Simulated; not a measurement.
# CH4AlClO (SMILES C[O][AlH][Cl]) at HF/STO-3G

Aim: the vertical singlet–triplet gap of CH4AlClO at HF/STO-3G, from 2 runs. 

The calculation is run with an electronic-structure code.

128 further runs of the same task are left out: 128 set aside as unsound or not needed.

### 1 The molecule

The species is CH4AlClO (8 atoms), meant as a singlet with charge 0. SMILES: `C[O][AlH][Cl]`. The coordinates come from a PBE0-D4/def2-TZVP relaxation. This is one conformer, not always the lowest.

Bond lengths: C1–O2 1.400 Å, O2–Al3 1.672 Å, Al3–Cl4 2.097 Å, C1–H5 1.094 Å, C1–H6 1.096 Å, C1–H7 1.094 Å, Al3–H8 1.563 Å. Angles: C1–O2–Al3 136.5°, O2–Al3–Cl4 118.9°, O2–C1–H5 109.9°, O2–C1–H6 112.3°, O2–C1–H7 109.8°, O2–Al3–H8 119.8°, Cl4–Al3–H8 121.3°, H5–C1–H6 108.3°, H5–C1–H7 108.0°, H6–C1–H7 108.3°.

### 2 The energy at HF/STO-3G

in.yaml reads:

```yaml
crystal:
  periodic: [false, false, false]
  atoms:
    - {symbol: C, position_ang: [0.132200, 1.250600, 0.263000]}
    - {symbol: O, position_ang: [0.645300, 0.052000, -0.246000]}
    - {symbol: Al, position_ang: [0.103400, -1.519700, -0.426600]}
    - {symbol: Cl, position_ang: [-1.829000, -2.007800, 0.224400]}
    - {symbol: H, position_ang: [0.118400, 2.012400, -0.522500]}
    - {symbol: H, position_ang: [-0.886500, 1.136200, 0.650000]}
    - {symbol: H, position_ang: [0.770200, 1.612600, 1.075000]}
    - {symbol: H, position_ang: [1.038000, -2.593300, -1.072900]}
basis:
  gaussian: {orbitals: STO-3G}
hamiltonian: {xc: hf}
accuracy: high
output: {orbitals: {seedname: orbitals}}
```

Launch:

```sh
$ dft run in.yaml --threads 1 --pin off --max-ram 3480MiB --events-out events.jsonl --progress --plain --runs-dir runs
```

Standard output:

```text
Warning: RAYON_NUM_THREADS=1 ignored (pool sized by the plan → 1); use --threads N
Functional definition: HF
  name "HF"
  exchange = exact_x
  correlation = 0
617 factors; integrals over basis functions are off by at most 4.6e-9 eV
mean field evaluation 1: about -21965.1826 eV, gradient 2.5e1 eV
mean field evaluation 2: about -21965.2947 eV, gradient 2.5e1 eV
mean field evaluation 4: about -21967.6947 eV, gradient 1.5e0 eV
mean field evaluation 8: about -21967.7040 eV, gradient 3.5e-2 eV
mean field -21967.70403020 eV, -807.2982328651 hartree, gradient 2.5e-8 eV, S^2 0.000000; 0 other end points of the search recorded, 0 dependent functions left out
reference -21967.70403020 eV, -807.2982328651 hartree; 24, 24 occupied and 8, 8 virtual orbitals, 617 factors
Total energy: -21967.70403020 eV, -807.2982328651 hartree
```

Wall time 0.28 s (1 thread of Intel Xeon Platinum 8488C (Sapphire Rapids), shared host).

### 3 The triplet at the same level

job.yaml reads:

```yaml
crystal:
  periodic: [false, false, false]
  atoms:
    - {symbol: C, position_ang: [0.132200, 1.250600, 0.263000]}
    - {symbol: O, position_ang: [0.645300, 0.052000, -0.246000]}
    - {symbol: Al, position_ang: [0.103400, -1.519700, -0.426600]}
    - {symbol: Cl, position_ang: [-1.829000, -2.007800, 0.224400]}
    - {symbol: H, position_ang: [0.118400, 2.012400, -0.522500]}
    - {symbol: H, position_ang: [-0.886500, 1.136200, 0.650000]}
    - {symbol: H, position_ang: [0.770200, 1.612600, 1.075000]}
    - {symbol: H, position_ang: [1.038000, -2.593300, -1.072900]}
basis:
  gaussian:
    orbitals: STO-3G
magnetization:
  spin_polarized: true
  initial_magnetization: 2
hamiltonian:
  xc: hf
accuracy: high
output: {orbitals: {seedname: orbitals}}
```

Launch:

```sh
$ dft run job.yaml --threads 1 --pin off --max-ram 3480MiB --events-out events.jsonl --progress --plain --runs-dir runs
```

Standard output, shortened:

```text
Warning: RAYON_NUM_THREADS=1 ignored (pool sized by the plan → 1); use --threads N
[... 2 set-up lines as earlier in the session ...]
[...]
617 factors; integrals over basis functions are off by at most 4.6e-9 eV
[...]
mean field -21960.88112566 eV, -807.0474957480 hartree, gradient 1.6e-8 eV, S^2 2.038232; 4 other end points of the search recorded, 0 dependent functions left out
reference -21960.88112566 eV, -807.0474957480 hartree; 25, 23 occupied and 7, 9 virtual orbitals, 617 factors
Total energy: -21960.88112566 eV, -807.0474957480 hartree
```

Run time: 1.1 s. Hardware: 1 thread of Intel Xeon Platinum 8488C (Sapphire Rapids), shared host; peak memory 0.11 GiB.

### 4 Summary of results

At HF/STO-3G:

```
                                        quantity          value
                           singlet: total energy  -807.29823 Eh
                            singlet: HOMO energy       -8.95 eV
                            singlet: LUMO energy        8.52 eV
                          singlet: HOMO–LUMO gap       17.47 eV
                           triplet: total energy  -807.04750 Eh
     triplet: HOMO energy (highest over α and β)       -0.11 eV
      triplet: LUMO energy (lowest over α and β)        3.48 eV
                                   triplet: ⟨S²⟩          2.038
vertical energy of the triplet above the singlet       6.823 eV
```

At this shape the triplet lies 6.82 eV (658 kJ/mol) above the singlet. In a minimal basis such a difference can be off by several eV, whatever the method.
